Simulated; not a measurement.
# Li2YFeC6N6: a trial structure relaxed

The task: take a trial cell of Li2YFeC6N6 to zero force and stress.

Computed with an electronic-structure code (DFT PBE, scalar-relativistic, plane waves, PAW, unless a step's input says otherwise).

## 1. Starting point

Symmetry: Fm-3m, No. 225, cubic system. Conventional cell: a = 10.636 Å, b = 10.636 Å, c = 10.636 Å, α = 90.00°, β = 90.00°, γ = 90.00°. Li (site symmetry -43m) has 12 N at 3.79 Å and 12 C at 3.83 Å in its first shell of neighbours. Around Y (site symmetry m-3m) lie 6 N at 2.21 Å. Fe (site symmetry m-3m) is surrounded by 6 C at 1.94 Å. C (site symmetry 4mm) has 1 N at 1.17 Å and 1 Fe at 1.94 Å in its first shell of neighbours. Around N (site symmetry 4mm) lie 1 C at 1.17 Å.

Coordinates:

```
CELL_PARAMETERS angstrom
0.00000 5.31800 5.31800
5.31800 0.00000 5.31800
5.31800 5.31800 0.00000
ATOMIC_POSITIONS crystal
Li 0.25000 0.25000 0.25000
Li 0.75000 0.75000 0.75000
Y 0.50000 0.50000 0.50000
Fe 0.00000 0.00000 0.00000
C 0.81779 0.18221 0.18221
C 0.18221 0.81779 0.18221
C 0.18221 0.18221 0.81779
C 0.18221 0.81779 0.81779
C 0.81779 0.18221 0.81779
C 0.81779 0.81779 0.18221
N 0.70778 0.29222 0.29222
N 0.29222 0.70778 0.29222
N 0.29222 0.29222 0.70778
N 0.29222 0.70778 0.70778
N 0.70778 0.29222 0.70778
N 0.70778 0.70778 0.29222
```

Recipe of the guess: cyanide-bridged rock-salt net of two metals, 2 guest cations a cell (Fm-3m, No. 225). The dimensions are guesses.

## 2. The guess as it stands, on a coarse mesh

Input file input.yaml:

```yaml
crystal:
  lattice:
    - [0.0, 5.318, 5.318]
    - [5.318, 0.0, 5.318]
    - [5.318, 5.318, 0.0]
  atoms:
    - { symbol: Li, position: [0.25, 0.25, 0.25] }
    - { symbol: Li, position: [0.75, 0.75, 0.75] }
    - { symbol: "Y", position: [0.5, 0.5, 0.5] }
    - { symbol: Fe, position: [0.0, 0.0, 0.0], spin: 4.0 }
    - { symbol: C, position: [0.81778864, 0.18221136, 0.18221136] }
    - { symbol: C, position: [0.18221136, 0.81778864, 0.18221136] }
    - { symbol: C, position: [0.18221136, 0.18221136, 0.81778864] }
    - { symbol: C, position: [0.18221136, 0.81778864, 0.81778864] }
    - { symbol: C, position: [0.81778864, 0.18221136, 0.81778864] }
    - { symbol: C, position: [0.81778864, 0.81778864, 0.18221136] }
    - { symbol: "N", position: [0.70778488, 0.29221512, 0.29221512] }
    - { symbol: "N", position: [0.29221512, 0.70778488, 0.29221512] }
    - { symbol: "N", position: [0.29221512, 0.29221512, 0.70778488] }
    - { symbol: "N", position: [0.29221512, 0.70778488, 0.70778488] }
    - { symbol: "N", position: [0.70778488, 0.29221512, 0.70778488] }
    - { symbol: "N", position: [0.70778488, 0.70778488, 0.29221512] }
basis:
  ecutwfc: 420
kpoints:
  mp_grid: { grid: [4, 4, 4] }
hamiltonian:
  xc: pbe
scf:
  occupations: { method: gaussian, width: 0.1 }
  lower_state_search: "off"
output:
  forces: true
  stress: true
  eigenvalues: true
  populations: true
magnetization:
  spin_polarized: true
```

Started as:

```
$ dft run input.yaml --threads 1 --pin off --max-ram 2560MiB --backend cpu --events-out ev --progress --plain --runs-dir out
```

Output (excerpt; [...] marks lines left out):

```text
Warning: RAYON_NUM_THREADS=1 ignored (pool sized by the plan → 1); use --threads N
[...]
Pseudopotentials: kind: paw
Pseudopotential: Li, paw, valence charge 3, recommended cutoff 420 eV (normal), Li.paw
Pseudopotential: Y, paw, valence charge 11, recommended cutoff 420 eV (normal), Y.paw
Pseudopotential: Fe, paw, valence charge 16, recommended cutoff 420 eV (normal), Fe.paw
Pseudopotential: C, paw, valence charge 4, recommended cutoff 420 eV (normal), C.paw
Pseudopotential: N, paw, valence charge 5, recommended cutoff 420 eV (normal), N.paw
Functional definition: PBE
[...]
Crystal: 16 atoms, lattice volume = 300.798 Å³
[...]
        0.000000       3.526100       0.000000
        0.000000      -0.000000       3.526100
  P = ⅓ Tr σ = 3.5261 GPa (35.261 kbar)
--- Band table (eV; the first three rows and the last of 16) ---
[...]
--- Löwdin populations: 16 sites ---
  site symbol       q [e]    m [muB]
     0     Li      2.4910     0.2179
     1     Li      2.4910     0.2179
     2      Y     10.0353     0.0100
     3     Fe     15.5310     0.0018
     4      C      4.0066     0.0034
     5      C      4.0066     0.0034
     6      C      4.0066     0.0034
     7      C      4.0066     0.0034
     8      C      4.0066     0.0034
     9      C      4.0066     0.0034
    10      N      5.2955     0.0051
    11      N      5.2955     0.0051
    12      N      5.2955     0.0051
    13      N      5.2955     0.0051
    14      N      5.2955     0.0051
    15      N      5.2955     0.0051
  spilling = 0.007348 (of n_electrons = 87.000000)
```

Run time: 25 s. Hardware: 1 thread of Intel Xeon 6975P-C (Granite Rapids), shared host; peak memory 0.83 GiB.

Site by site:

```csv
atom,moment in the atom's sphere (μB),Löwdin electrons
Li1,0.12,2.49
Li2,0.12,2.49
Y3,0.00,10.04
Fe4,0.00,15.53
C5,0.00,4.01
C6,0.00,4.01
C7,0.00,4.01
C8,0.00,4.01
C9,0.00,4.01
C10,0.00,4.01
N11,0.00,5.30
N12,0.00,5.30
N13,0.00,5.30
N14,0.00,5.30
N15,0.00,5.30
N16,0.00,5.30
```

The Löwdin counts miss 0.64 of the 87 electrons, which the atomic orbitals do not span, so they are no charges.

From the probe: pressure 3.5 GPa, largest force 1.94 eV/Å, gap on this mesh none (metal). A cheap, loose relaxation comes first.

[end of part 1 of 4]
